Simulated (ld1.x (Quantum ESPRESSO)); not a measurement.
# Pseudopotential generation for neodymium: PAW, PBE

Task: generate the file, and judge it by its errors in other configurations, its logarithmic derivatives, its ghosts and its cutoff.

The numbers are computed with ld1.x (Quantum ESPRESSO) 7.5 (PBE, scalar-relativistic, spin-unpolarised reference atom).

### 1 The atom and the settings

Typed settings, in words:

| Property | Result |
| --- | --- |
| element | neodymium (Nd, Z = 60) |
| type | PAW |
| frozen core | [Kr] 4d10 |
| valence charge | 14 |
| reference configuration | 4f4 5s2 5p6 5d0 6s2 6p0 |
| partial waves | 5s (bound): rcut 1.90, rcutus 2.40 bohr; 6s (bound): rcut 1.90, rcutus 2.40 bohr; 5p (bound): rcut 2.28, rcutus 2.42 bohr; 6p (bound, empty): rcut 2.28, rcutus 2.42 bohr; 5d (bound, empty): rcut 2.30, rcutus 2.65 bohr; 5d channel at 0.7 Ry: rcut 2.30, rcutus 2.65 bohr; 4f (bound): rcut 1.15, rcutus 1.40 bohr; 4f channel at 2.2 Ry: rcut 1.15, rcutus 1.40 bohr |
| local potential | all-electron potential smoothed inside 3.25 bohr (lloc = -1) |
| core correction | Bessel-smoothed model core, default radius (core density twice the valence density) |
| augmentation charge | PSQ, inside the norm-conserving radii |

The outer shells as boxes (Hund's rule for the drawing; the calculation is spin-unpolarised):

```
[Kr] core
4d [↑↓][↑↓][↑↓][↑↓][↑↓]
4f [↑ ][↑ ][↑ ][↑ ][  ][  ][  ]
5s [↑↓]
5p [↑↓][↑↓][↑↓]
5d [  ][  ][  ][  ][  ]
6s [↑↓]
6p [  ][  ][  ]
```

### 2 The generation run

Nd.in reads:

```
 &input
   title='Nd', zed=60., rel=1, dft='PBE', iswitch=3,
   config='[Xe] 4f4 5d0 6s2 6p0',
   nld=4, rlderiv=3.55, eminld=-5.0, emaxld=5.0, deld=0.02
 /
 &inputp
   pseudotype=3, lpaw=.true., tm=.true., lloc=-1, rcloc=3.25,
   nlcc=.true., new_core_ps=.true.,
   which_augfun='PSQ', rmatch_augfun_nc=.true.,
   file_pseudopw='Nd.UPF', file_wfcaegen='ae.wfc', file_wfcncgen='nc.wfc', file_beta='beta', file_chi='chi', file_wfcusgen='us.wfc'
 /
8
5S  1  0   2.00   0.00  1.90  2.40  0.0
6S  2  0   2.00   0.00  1.90  2.40  0.0
5P  2  1   6.00   0.00  2.28  2.42  0.0
6P  3  1   0.00   0.00  2.28  2.42  0.0
5D  3  2   0.00   0.00  2.30  2.65  0.0
5D  3  2   0.00   0.70  2.30  2.65  0.0
4F  4  3   4.00   0.00  1.15  1.40  0.0
4F  4  3   0.00   2.20  1.15  1.40  0.0
 &test
   configts(1)='4f4 5s2 5p6 5d0 6s2 6p0'
 /
```

The run is started by

```bash
$ ld1.x < Nd.in > Nd.out
```

Output in Nd.out (without the banner and most projector matrices):

```text
     Program LD1 v.7.5
     --------------------------- All-electron run ----------------------------

     Nd
     scalar relativistic calculation

     atomic number is 60.00
     dft =PBE   lsd =0 sic =0 latt =0  beta=0.20 tr2=1.0E-14
     Exchange-correlation= PBE
                           (   1   4   3   4   0   0   0)
     mesh =1257 r(mesh) = 100.04854 a.u. xmin = -7.00 dx = 0.01250
     1 Ry =  13.60569312 eV, c = 137.03599908

     n l     nl                  e(Ry)          e(Ha)          e(eV)
     1 0     1S 1( 2.00)     -3190.1189     -1595.0594    -43403.7785
     2 0     2S 1( 2.00)      -515.9784      -257.9892     -7020.2431
     2 1     2P 1( 6.00)      -461.2298      -230.6149     -6275.3515
     3 0     3S 1( 2.00)      -111.9436       -55.9718     -1523.0700
     3 1     3P 1( 6.00)       -94.6801       -47.3401     -1288.1884
     4 0     4S 1( 2.00)       -22.2614       -11.1307      -302.8824
     4 1     4P 1( 6.00)       -16.6084        -8.3042      -225.9694
     3 2     3D 1(10.00)       -70.7413       -35.3706      -962.4844
     5 0     5S 1( 2.00)        -2.9740        -1.4870       -40.4628
     5 1     5P 1( 6.00)        -1.6235        -0.8117       -22.0885
     4 2     4D 1(10.00)        -8.5754        -4.2877      -116.6739
     4 3     4F 1( 4.00)        -0.1287        -0.0644        -1.7511
     5 2     5D 1( 0.00)        -0.1409        -0.0705        -1.9173
     6 0     6S 1( 2.00)        -0.2574        -0.1287        -3.5017
     6 1     6P 1( 0.00)        -0.0905        -0.0453        -1.2318

     final scf error:  2.1E-15 reached in  33 iterations

     Etot =  -19247.976098 Ry,   -9623.988049 Ha, -261882.056035 eV

     Ekin =   20487.125564 Ry,   10243.562782 Ha,  278741.543394 eV
     Encl =  -46749.361189 Ry,  -23374.680594 Ha, -636057.462031 eV
     Eh   =    7458.516287 Ry,    3729.258143 Ha,  101478.283748 eV
     Exc  =    -444.256760 Ry,    -222.128380 Ha,   -6044.421145 eV

     normalization and overlap integrals

     s(1S/1S) =  1.000000  <r> =   0.0236  <r2> =    0.0008  r(max) =   0.0151
     s(2S/2S) =  1.000000  <r> =   0.1010  <r2> =    0.0120  r(max) =   0.0857
     s(2P/2P) =  1.000000  <r> =   0.0888  <r2> =    0.0096  r(max) =   0.0693
     s(3S/3S) =  1.000000  <r> =   0.2663  <r2> =    0.0810  r(max) =   0.2449
     s(3P/3P) =  1.000000  <r> =   0.2645  <r2> =    0.0811  r(max) =   0.2389
     s(4S/4S) =  1.000000  <r> =   0.6073  <r2> =    0.4161  r(max) =   0.5659
     s(4P/4P) =  1.000000  <r> =   0.6431  <r2> =    0.4703  r(max) =   0.5875
     s(3D/3D) =  1.000000  <r> =   0.2417  <r2> =    0.0688  r(max) =   0.1956
     s(5S/5S) =  1.000000  <r> =   1.4729  <r2> =    2.4409  r(max) =   1.3240
     s(5P/5P) =  1.000000  <r> =   1.7289  <r2> =    3.3995  r(max) =   1.5003
     s(4D/4D) =  1.000000  <r> =   0.7070  <r2> =    0.5802  r(max) =   0.6176
     s(4F/4F) =  1.000001  <r> =   1.1296  <r2> =    1.8440  r(max) =   0.6657
     s(5D/5D) =  1.000000  <r> =   3.3226  <r2> =   13.7749  r(max) =   2.2382
     s(6S/6S) =  1.000000  <r> =   4.4360  <r2> =   22.3352  r(max) =   3.7835
     s(6P/6P) =  1.000000  <r> =   6.1391  <r2> =   43.2793  r(max) =   5.0438

     ------------------------ End of All-electron run ------------------------

     --------------------- Generating PAW atomic setup --------------------

      Generating local potential from pseudized AE potential:
      Matching radius rcloc =   3.2500

      Local pseudo, rcloc= 3.257 Estimated cut-off energy=     2.29 Ry

      Computing core charge for nlcc:

       r > 0.99 : true rho core
      Core charge pseudized with two Bessel functions
      Integrated core pseudo-charge :  23.52
      Wfc-us  5S rcutus= 2.412  Estimated cut-off energy=     9.54 Ry
      Wfc-us  6S rcutus= 2.412  Estimated cut-off energy=    19.23 Ry
      Wfc-us  5P rcutus= 2.412  Estimated cut-off energy=    14.35 Ry
      Wfc-us  6P rcutus= 2.412  Estimated cut-off energy=    24.94 Ry
      Wfc-us  5D rcutus= 2.666  Estimated cut-off energy=    15.82 Ry
      Wfc-us  5D rcutus= 2.666  Estimated cut-off energy=    19.14 Ry
      Wfc-us  4F rcutus= 1.392  Estimated cut-off energy=    81.20 Ry
      Wfc-us  4F rcutus= 1.392  Estimated cut-off energy=   131.51 Ry

     Required augmentation: PSQ   radius:    2.650000

     Q pseudized with Bessel functions
     Expected ecutrho=     439.6683 due to l1=  3   l2=  3

     Estimated PAW energy = -536.963303 Ryd

     The PAW screened D coefficients
     0.44877     0.59629     0.00000     0.00000     0.00000     0.00000
     0.00000     0.00000
     0.59629     0.18170     0.00000     0.00000     0.00000     0.00000
     0.00000     0.00000
     0.00000     0.00000    -0.85137    -0.15609     0.00000     0.00000
     0.00000     0.00000
     0.00000     0.00000    -0.15609    -0.06529     0.00000     0.00000
     0.00000     0.00000
     0.00000     0.00000     0.00000     0.00000    -0.19731    -0.17952
     0.00000     0.00000
     0.00000     0.00000     0.00000     0.00000    -0.17952    -0.15863
     0.00000     0.00000
     0.00000     0.00000     0.00000     0.00000     0.00000     0.00000
    -4.81270    -3.14165
     0.00000     0.00000     0.00000     0.00000     0.00000     0.00000
    -3.14165    -4.28988

     The PAW descreened D coefficients (US)
    -1.74913    -0.67519     0.00000     0.00000     0.00000     0.00000
     0.00000     0.00000
    -0.67519    -0.60841     0.00000     0.00000     0.00000     0.00000
     0.00000     0.00000
     0.00000     0.00000    -1.05142    -0.42453     0.00000     0.00000
     0.00000     0.00000
     0.00000     0.00000    -0.42453    -0.36637     0.00000     0.00000
     0.00000     0.00000
     0.00000     0.00000     0.00000     0.00000    -0.14433    -0.12348
     0.00000     0.00000
     0.00000     0.00000     0.00000     0.00000    -0.12348    -0.09626
     0.00000     0.00000
     0.00000     0.00000     0.00000     0.00000     0.00000     0.00000
    -3.08455    -2.22854
     0.00000     0.00000     0.00000     0.00000     0.00000     0.00000
    -2.22854    -3.88794

     ------------------- End of pseudopotential generation -------------------

     [... the all-electron block is printed once more ...]


     Computing logarithmic derivative in   3.53221
     Computing logarithmic derivative in   3.53221
     Computing the partial wave expansion
     R is outside the sphere for l=    0 j= 0.00
     R is outside the sphere for l=    0 j= 0.00
     R is outside the sphere for l=    1 j= 0.00
     R is outside the sphere for l=    1 j= 0.00
     R is outside the sphere for l=    2 j= 0.00
     R is outside the sphere for l=    2 j= 0.00
     R is outside the sphere for l=    3 j= 0.00
     R is outside the sphere for l=    3 j= 0.00

     ---------------------- Testing the pseudopotential ----------------------

     Nd
     scalar relativistic calculation

     atomic number is 60.00   valence charge is 14.00
     dft = SLA  PW   PBX  PBC   lsd =0 sic =0 latt =0  beta=0.20 tr2=1.0E-14
     mesh =1257 r(mesh) = 100.04854 xmin = -7.00 dx = 0.01250

     n l     nl             e AE (Ry)        e PS (Ry)    De AE-PS (Ry)
     4 3     4F   1( 4.00)       -0.12871       -0.12879        0.00008
     1 0     5S   1( 2.00)       -2.97396       -2.97404        0.00007
     2 1     5P   1( 6.00)       -1.62347       -1.62354        0.00007
     3 2     5D   1( 0.00)       -0.14092       -0.14096        0.00004
     2 0     6S   1( 2.00)       -0.25737       -0.25740        0.00003
     3 1     6P   1( 0.00)       -0.09054       -0.09057        0.00003

     eps = 9.4E-15  iter =  8

     Etot =  -19247.976098 Ry,   -9623.988049 Ha, -261882.056035 eV
     Etotps =  -536.963307 Ry,    -268.481654 Ha,   -7305.757978 eV

     Ekin =     221.082133 Ry,     110.541067 Ha,    3007.975657 eV
     Encl =    -415.052437 Ry,    -207.526218 Ha,   -5647.076082 eV
     Ehrt =     101.263647 Ry,      50.631824 Ha,    1377.762107 eV
     Ecxc =    -444.256651 Ry,    -222.128325 Ha,   -6044.419659 eV
     (Ecc =     -73.658270 Ry,     -36.829135 Ha,   -1002.171812 eV)

     ---------------------- End of pseudopotential test ----------------------
```

It took 4.3 s on 1 thread of AMD EPYC 7R43, shared host. (Generation and the later configuration tests together.)

Partial waves on a coarse radial grid (AE all-electron, PS pseudo):

```tsv
r (bohr)	6s AE	6s PS
0.132	-0.0365	-0.1393
0.265	-0.0499	-0.2688
0.398	0.1207	-0.3777
0.530	0.1391	-0.4580
0.663	0.0370	-0.5062
0.795	-0.0891	-0.5203
0.928	-0.1866	-0.5023
1.060	-0.2375	-0.4568
1.193	-0.2449	-0.3893
1.325	-0.2180	-0.3078
1.458	-0.1668	-0.2180
1.590	-0.1015	-0.1272
1.723	-0.0283	-0.0387
1.855	0.0460	0.0435
1.988	0.1189	0.1193
2.120	0.1867	0.1874
2.252	0.2487	0.2489
2.385	0.3044	0.3044
2.518	0.3532	0.3532
2.650	0.3949	0.3949
2.782	0.4301	0.4301
2.915	0.4597	0.4597
3.048	0.4836	0.4836
3.180	0.5025	0.5025
3.312	0.5168	0.5168
3.445	0.5272	0.5272
```

### 3 Transferability test

Nd.test.in reads:

```
 &input
   title='Nd', zed=60., rel=1, dft='PBE', iswitch=2,
   config='[Xe] 4f4 5d0 6s2 6p0'
 /
 &test
   file_pseudo='Nd.UPF', nconf=8,
   configts(1)='4f4 5s2 5p6 5d0 6s2 6p0',
   configts(2)='4f4 5s2 5p6 5d0 6s1 6p0',
   configts(3)='4f4 5s2 5p6 5d0 6s0 6p0',
   configts(4)='4f3 5s2 5p6 5d0 6s0 6p0',
   configts(5)='4f5 5s2 5p6 5d0 6s0 6p0',
   configts(6)='4f4 5s2 5p6 5d0 6s1 6p1',
   configts(7)='4f4 5s2 5p5 5d0 6s2 6p0',
   configts(8)='4f4 5s2 5p6 5d0 6s0 6p1'
 /
```

The run is started by

```bash
$ ld1.x < Nd.test.in > Nd.test.out
```

Nd.test.out, the pseudopotential blocks:

```text
     ---------------------- Testing the pseudopotential ----------------------

     Nd
     scalar relativistic calculation

     atomic number is 60.00   valence charge is 14.00
     dft =SLA  PW   PBX  PBC   lsd =0 sic =0 latt =0  beta=0.20 tr2=1.0E-14
     mesh =1257 r(mesh) = 100.04854 xmin = -7.00 dx = 0.01250

     n l     nl             e AE (Ry)        e PS (Ry)    De AE-PS (Ry)
     4 3     4F   1( 4.00)       -0.12871       -0.12879        0.00008
     1 0     5S   1( 2.00)       -2.97396       -2.97404        0.00007
     2 1     5P   1( 6.00)       -1.62347       -1.62354        0.00007
     3 2     5D   1( 0.00)       -0.14092       -0.14096        0.00004
     2 0     6S   1( 2.00)       -0.25737       -0.25740        0.00003
     3 1     6P   1( 0.00)       -0.09054       -0.09057        0.00003

     eps = 7.7E-15  iter =  9

     Etot =  -19247.976098 Ry,   -9623.988049 Ha, -261882.056035 eV
     Etotps =  -536.963308 Ry,    -268.481654 Ha,   -7305.757990 eV

     Ekin =     221.082132 Ry,     110.541066 Ha,    3007.975645 eV
     Encl =    -415.052437 Ry,    -207.526218 Ha,   -5647.076086 eV
     Ehrt =     101.263647 Ry,      50.631824 Ha,    1377.762110 eV
     Ecxc =    -444.256651 Ry,    -222.128325 Ha,   -6044.419659 eV
     (Ecc =     -73.658270 Ry,     -36.829135 Ha,   -1002.171812 eV)

     ---------------------- End of pseudopotential test ----------------------

     ---------------------- Testing the pseudopotential ----------------------

     Nd
     [...]
     n l     nl             e AE (Ry)        e PS (Ry)    De AE-PS (Ry)
     4 3     4F   1( 4.00)       -0.56207       -0.56151       -0.00057
     1 0     5S   1( 2.00)       -3.41257       -3.41256       -0.00001
     2 1     5P   1( 6.00)       -2.06109       -2.06112        0.00002
     3 2     5D   1( 0.00)       -0.53759       -0.53762        0.00003
     2 0     6S   1( 1.00)       -0.60255       -0.60256        0.00001
     3 1     6P   1( 0.00)       -0.38499       -0.38497       -0.00002

     eps = 2.3E-15  iter = 12

     Etot =  -19247.549946 Ry,   -9623.774973 Ha, -261876.257938 eV
     Etotps =  -536.536972 Ry,    -268.268486 Ha,   -7299.957395 eV
     dEtot_ae =       0.426152 Ry
     dEtot_ps =       0.426336 Ry,   Delta E=      -0.000184 Ry

     [...]
     ---------------------- End of pseudopotential test ----------------------

     ---------------------- Testing the pseudopotential ----------------------

     Nd
     [...]
     n l     nl             e AE (Ry)        e PS (Ry)    De AE-PS (Ry)
     4 3     4F   1( 4.00)       -1.07123       -1.07038       -0.00085
     1 0     5S   1( 2.00)       -3.92700       -3.92706        0.00005
     2 1     5P   1( 6.00)       -2.57111       -2.57122        0.00011
     3 2     5D   1( 0.00)       -0.99726       -0.99736        0.00010
     2 0     6S   1( 0.00)       -0.98448       -0.98458        0.00010
     3 1     6P   1( 0.00)       -0.70745       -0.70713       -0.00032

     eps = 4.0E-15  iter = 12

     Etot =  -19246.757139 Ry,   -9623.378569 Ha, -261865.471244 eV
     Etotps =  -535.743874 Ry,    -267.871937 Ha,   -7289.166738 eV
     dEtot_ae =       1.218960 Ry
     dEtot_ps =       1.219435 Ry,   Delta E=      -0.000475 Ry

     [...]
     ---------------------- End of pseudopotential test ----------------------
```

5 tests gave no usable energy difference (4f3 5s2 5p6 5d0 6s0 6p0; 4f5 5s2 5p6 5d0 6s0 6p0; 4f4 5s2 5p6 5d0 6s1 6p1; 4f4 5s2 5p5 5d0 6s2 6p0; others); the test run stopped with "negative rho".

The tests as a table, with energies relative to 4f4 5s2 5p6 5d0 6s2 6p0.

| valence configuration | charge | ΔE all-electron (eV) | error AE − PS (meV) |
| --- | --- | --- | --- |
| 4f4 5s2 5p6 5d0 6s1 6p0 | +1 | 5.798 | -2.5 |
| 4f4 5s2 5p6 5d0 6s0 6p0 | +2 | 16.585 | -6.5 |

### 4 Logarithmic derivatives

Taken from the files of the generation run. The phase is arctan(r·u′/u) with u = r·R, unwrapped, with energies in Ry. A pole is an energy at which the radial function vanishes at the test radius. The pseudo phase is shifted by a multiple of π to meet the all-electron one at the reference energy. Levels narrower than the energy grid can be missing from the poles. The last column is the largest difference on the grid between −1 and +1 Ry.

| channel | radius (bohr) | reference (Ry) | poles AE | poles PS | window around the reference with phases within 0.05 rad (Ry) | largest difference near zero (rad) |
| --- | --- | --- | --- | --- | --- | --- |
| s | 3.53 | -0.26 | -2.96, 1.34 | -2.96, 1.31, 4.71 | below 2.5 | 0.003 |
| p | 3.53 | -0.09 | -1.56, 2.27 | -1.56, 2.25 | below 4.0 | 0.001 |
| d | 3.53 | -0.14 | 0.31, 3.99 | 0.31, 4.02 | the whole range | 0.000 |
| f | 3.53 | -0.13 | -0.10, 2.42 | -0.10, 2.42 | below 3.9 | 0.007 |

Phases (rad) along the scan:

```tsv
E (Ry)	f AE	f PS	d AE	d PS
-5.00	1.450	1.450	1.443	1.443
-4.48	1.443	1.443	1.435	1.435
-3.96	1.436	1.436	1.426	1.426
-3.44	1.427	1.427	1.415	1.415
-2.92	1.417	1.417	1.401	1.401
-2.40	1.403	1.403	1.382	1.382
-1.88	1.386	1.386	1.354	1.354
-1.36	1.361	1.361	1.308	1.308
-0.84	1.322	1.322	1.202	1.202
-0.32	1.218	1.218	0.532	0.532
0.20	-1.917	-1.917	-1.497	-1.497
0.72	-2.257	-2.254	-1.730	-1.730
1.24	-3.802	-3.796	-1.940	-1.940
1.76	-4.508	-4.508	-2.744	-2.742
2.28	-4.682	-4.682	-4.244	-4.242
2.80	-4.783	-4.782	-4.536	-4.534
3.32	-4.897	-4.893	-4.639	-4.637
3.84	-5.195	-5.157	-4.699	-4.696
4.36	-7.014	-6.796	-4.745	-4.741
4.88	-7.620	-7.576	-4.791	-4.785
```

### 5 Cutoff and ghost test in a Bessel basis

This step uses the generator's waves and projectors in a separate script. Basis: spherical Bessel functions vanishing at 20 bohr, q² up to the cutoff; potential fixed at the reference.

All-electron valence levels (Ry): 5s -2.9740, 6s -0.2574, 5p -1.6235, 6p -0.0905, 5d -0.1409, 4f -0.1287. The lowest levels of each channel (Ry) by cutoff; the last column sums, over occupied levels, occupation times the distance from the level at 400 Ry. A positive value at high cutoff is not a bound level.

```tsv
cutoff (Ry)	s #1	s #2	p #1	p #2	d #1	f #1	Σ f·Δε (mRy)
8	-2.9710	-0.2463	-1.5943	-0.0828	-0.1256	0.0888	1075.4
12	-2.9736	-0.2557	-1.6214	-0.0877	-0.1405	0.0888	888.9
18	-2.9739	-0.2580	-1.6233	-0.0905	-0.1414	0.0888	872.4
30	-2.9740	-0.2581	-1.6235	-0.0908	-0.1415	0.0882	868.4
40	-2.9740	-0.2581	-1.6236	-0.0908	-0.1415	0.0213	600.3
50	-2.9740	-0.2581	-1.6236	-0.0908	-0.1415	-0.0861	170.8
60	-2.9740	-0.2581	-1.6236	-0.0908	-0.1415	-0.1186	40.8
70	-2.9740	-0.2581	-1.6236	-0.0908	-0.1415	-0.1269	7.8
90	-2.9740	-0.2581	-1.6236	-0.0908	-0.1415	-0.1277	4.5
110	-2.9740	-0.2581	-1.6236	-0.0908	-0.1415	-0.1286	0.9
140	-2.9740	-0.2581	-1.6236	-0.0908	-0.1415	-0.1287	0.5
400	-2.9740	-0.2581	-1.6236	-0.0908	-0.1415	-0.1288	0.0
```

The sum stays within 10 mRy from 70 Ry and within 1 mRy from 110 Ry. The sum leaves out empty levels, which can need more. Ghost test: no level below the all-electron spectrum of its channel (s, p, d, f tested).

### 6 Outcome

| quantity | value |
| --- | --- |
| cutoffs for 10 and 1 mRy, occupied levels | 70 Ry and 110 Ry |
| bound ghosts | none found |
| largest test error (AE − PS) | -6.5 meV, for 4f4 5s2 5p6 5d0 6s0 6p0 (5 tests unsolved) |
| largest phase difference near zero energy, channels read | 0.007 rad |
| lowest eigenvalue of the overlap (Bessel basis) | 0.142 (s) |
| density cutoff estimated by the generator | 440 Ry |

What this shows: By total energies transferability is good where solved: the largest error is 6.5 meV on 16.6 eV, for 4f4 5s2 5p6 5d0 6s0 6p0. The test run broke off, so later configurations gave nothing; the verdict rests on few tests. The potential is of middling hardness: the looser tolerance needs 70 Ry. The slowest occupied level is 4f: taken alone it needs 100 Ry to come within 1 mRy, against 15 Ry for 6s. No bound ghost shows below the valence levels. Near zero energy the phases of the channels with partial waves agree within 0.007 rad. These are tests on the free atom; a crystal test is still owed.
